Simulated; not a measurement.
# C₂H₅BF radical: reading failed and doubtful runs

Aim: try 3 inputs for C₂H₅BF radical as typed, read how each ends, and find what has to change.

Computed with an electronic-structure code, Gaussian basis. Level: the settings change from run to run.

## Step 1: The molecule

The structure was relaxed beforehand with PBE0-D4 in a triple-zeta def2 set.

SMILES `[CH2]B(C)F`, 9 atoms, charge 0, spin multiplicity 2.

Atoms are counted from 1 here; the program's logs count them from 0.

Bond lengths: C1–B2 1.535 Å, C1–H5 1.086 Å, C1–H6 1.085 Å, B2–C3 1.563 Å, B2–F4 1.342 Å, C3–H7 1.091 Å, C3–H8 1.096 Å, C3–H9 1.095 Å. Angles: B2–C1–H5 122.2°, B2–C1–H6 122.7°, H5–C1–H6 115.1°, C1–B2–C3 125.8°, C1–B2–F4 116.8°, C3–B2–F4 117.4°, B2–C3–H7 114.0°, B2–C3–H8 109.9°, B2–C3–H9 110.2°, H7–C3–H8 108.3°, H7–C3–H9 108.5°, H8–C3–H9 105.7°.

## Step 2: Attempt 1

in.yaml

```yaml
crystal:
  periodic: [false, false, false]
  atoms:
    - {symbol: C, position_ang: [-0.604479, 1.145499, -0.833749]}
    - {symbol: B, position_ang: [0.201742, -0.115374, -0.492177]}
    - {symbol: C, position_ang: [0.324116, -0.765418, 0.923930]}
    - {symbol: F, position_ang: [0.859077, -0.705397, -1.502308]}
    - {symbol: H, position_ang: [-0.647960, 1.550309, -1.840976]}
    - {symbol: H, position_ang: [-1.171313, 1.698053, -0.091209]}
    - {symbol: H, position_ang: [-0.250231, -0.253848, 1.697020]}
    - {symbol: H, position_ang: [1.374865, -0.788019, 1.234420]}
    - {symbol: h, position_ang: [0.002781, -1.812107, 0.887951]}
basis:
  gaussian: {orbitals: def2-mTZVP}
magnetization: {spin_polarized: true, initial_magnetization: 1}
hamiltonian: {xc: {name: B97}}
output: {forces: true}
```

The run is started by

```bash
$ dft run in.yaml --threads 4 --pin off --events-out ev --progress --plain --max-ram 10444MiB
```

The log of the run:

```text
Error: YAML parse error: error: line 12 column 16: `h` is not an element symbol (H … Og, case-exact)
  --> <input>:12:16
   |
10 |     - {symbol: H, position_ang: [-0.250231, -0.253848, 1.697020]}
11 |     - {symbol: H, position_ang: [1.374865, -0.788019, 1.234420]}
12 |     - {symbol: h, position_ang: [0.002781, -1.812107, 0.887951]}
   |                ^ `h` is not an element symbol (H … Og, case-exact)
13 | basis:
14 |   gaussian: {orbitals: def2-mTZVP}
   |
```

Wall time 0.05 s (4 threads of Arm Neoverse V2, shared host).

What is wrong: The program refused the input. An element symbol is wrong. To mend it, correct the symbol.

## Step 3: Attempt 2

in.yaml

```yaml
crystal:
  periodic: [false, false, false]
  atoms:
    - {symbol: C, position_ang: [-0.604479, 1.145499, -0.833749]}
    - {symbol: B, position_ang: [0.201742, -0.115374, -0.492177]}
    - {symbol: C, position_ang: [0.324116, -0.765418, 0.923930]}
    - {symbol: F, position_ang: [0.859077, -0.705397, -1.502308]}
    - {symbol: H, position_ang: [-0.647960, 1.550309, -1.840976]}
    - {symbol: H, position_ang: [-1.171313, 1.698053, -0.091209]}
    - {symbol: H, position_ang: [-0.250231, -0.253848, 1.697020]}
    - {symbol: H, position_ang: [1.374865, -0.788019, 1.234420]}
    - {symbol: H, position_ang: [0.002781, -1.812107, 0.887951]}
basis:
  gaussian: {orbitals: def2-TZVP, final_grid: {core_spheres: 20, valence_spheres: 16, degree: 47}, point_charges: [{charge: 0.50, position_ang: [5.220, 0.251, -0.742]}]}
magnetization: {spin_polarized: true, initial_magnetization: 1}
hamiltonian: {xc: {name: CCSD(T)}, pseudopotentials: {relativity: scalar}}
```

Same command.

The log of the run:

```text
Error: YAML parse error: error: line 16 column 19: hamiltonian.xc: no functional is named "CCSD(T)"; the names, which are not case-sensitive, are SVWN5, SPW92, PBE, PBE0, PBEsol, revPBE, revPBE0, RPBE, rPW86-PBE, HSE06, wPBEh, LC-wPBE, HISS, HF, BLYP, B3LYP, B3LYP5, BHLYP, CAM-B3LYP, r2SCAN, r2SCANh, r2SCAN0, r2SCAN50, B97, wB97, wB97X, wB97X-V, B97M-V, wB97M-V, B2PLYP, B2GP-PLYP, PBE0-DH, PBE-QIDH
  --> <input>:16:19
   |
14 |   gaussian: {orbitals: def2-TZVP, final_grid: {core_spheres: 20, valence_spheres: 1…
15 | magnetization: {spin_polarized: true, initial_magnetization: 1}
16 | hamiltonian: {xc: {name: CCSD(T)}, pseudopotentials: {relativity: scalar}}
   |                   ^ hamiltonian.xc: no functional is named "CCSD(T)"; the names, which are not case-sensitive, are SVWN5, SPW92, PBE, PBE0, PBEsol, revPBE, revPBE0, RPBE, rPW86-PBE, HSE06, wPBEh, LC-wPBE, HISS, HF, BLYP, B3LYP, B3LYP5, BHLYP, CAM-B3LYP, r2SCAN, r2SCANh, r2SCAN0, r2SCAN50, B97, wB97, wB97X, wB97X-V, B97M-V, wB97M-V, B2PLYP, B2GP-PLYP, PBE0-DH, PBE-QIDH
```

Run time: 0.05 s. Hardware: 4 threads of Arm Neoverse V2, shared host.

What is wrong: The program refused the input. The method's name isn't one that the program takes here. To mend it, set xc to hf, put the coupled-cluster method under correlation, and drop any dispersion key, and remove the point charge.

## Step 4: Attempt 3

in.yaml

```yaml
crystal:
  periodic: [false, false, false]
  atoms:
    - {symbol: C, position_ang: [-0.555475, 1.072926, -0.817666]}
    - {symbol: B, position_ang: [0.257738, -0.106169, -0.702870]}
    - {symbol: C, position_ang: [0.254344, -0.757463, 0.892748]}
    - {symbol: F, position_ang: [0.741661, -0.720004, -1.422388]}
    - {symbol: H, position_ang: [-0.671197, 1.586141, -1.740335]}
    - {symbol: H, position_ang: [-1.211694, 1.653625, 0.034650]}
    - {symbol: H, position_ang: [-0.302972, -0.260041, 1.844242]}
    - {symbol: H, position_ang: [1.353519, -1.008076, 1.292247]}
    - {symbol: H, position_ang: [0.118217, -1.910838, 0.884582]}
basis:
  gaussian: {orbitals: def2-TZVPPP}
total_charge: 1
hamiltonian: {xc: {name: RPBE}, dispersion: d3bj}
output: {forces: true}
```

Same command.

The log of the run:

```text
Error: <dir> can't be read: No such file or directory (os error 2)
```

It took 0.05 s on 4 threads of Arm Neoverse V2, shared host.

Diagnosis: Nothing was computed: the input was turned down at the start. It says: «<dir> can't be read: No such file or directory (os error 2)» The program finds no basis under the name given. The cure: choose a basis that the program's library holds for every element. The input also asks for charge 1 and multiplicity 1, not those of the species named; set them back first. Its coordinates are also moved off the relaxed structure.

## Step 5: Summary

```tsv
attempt	level	ended	cause	time
1	B97/def2-mTZVP	refused	an element symbol is wrong	0.05 s
2	CCSD(T)/def2-TZVP	refused	the method's name isn't one that the program takes here	0.05 s
3	RPBE/def2-TZVPPP	refused	the program finds no basis under the name given	0.05 s
```

**Reading.** 3 refused. A refusal costs next to no computing time.
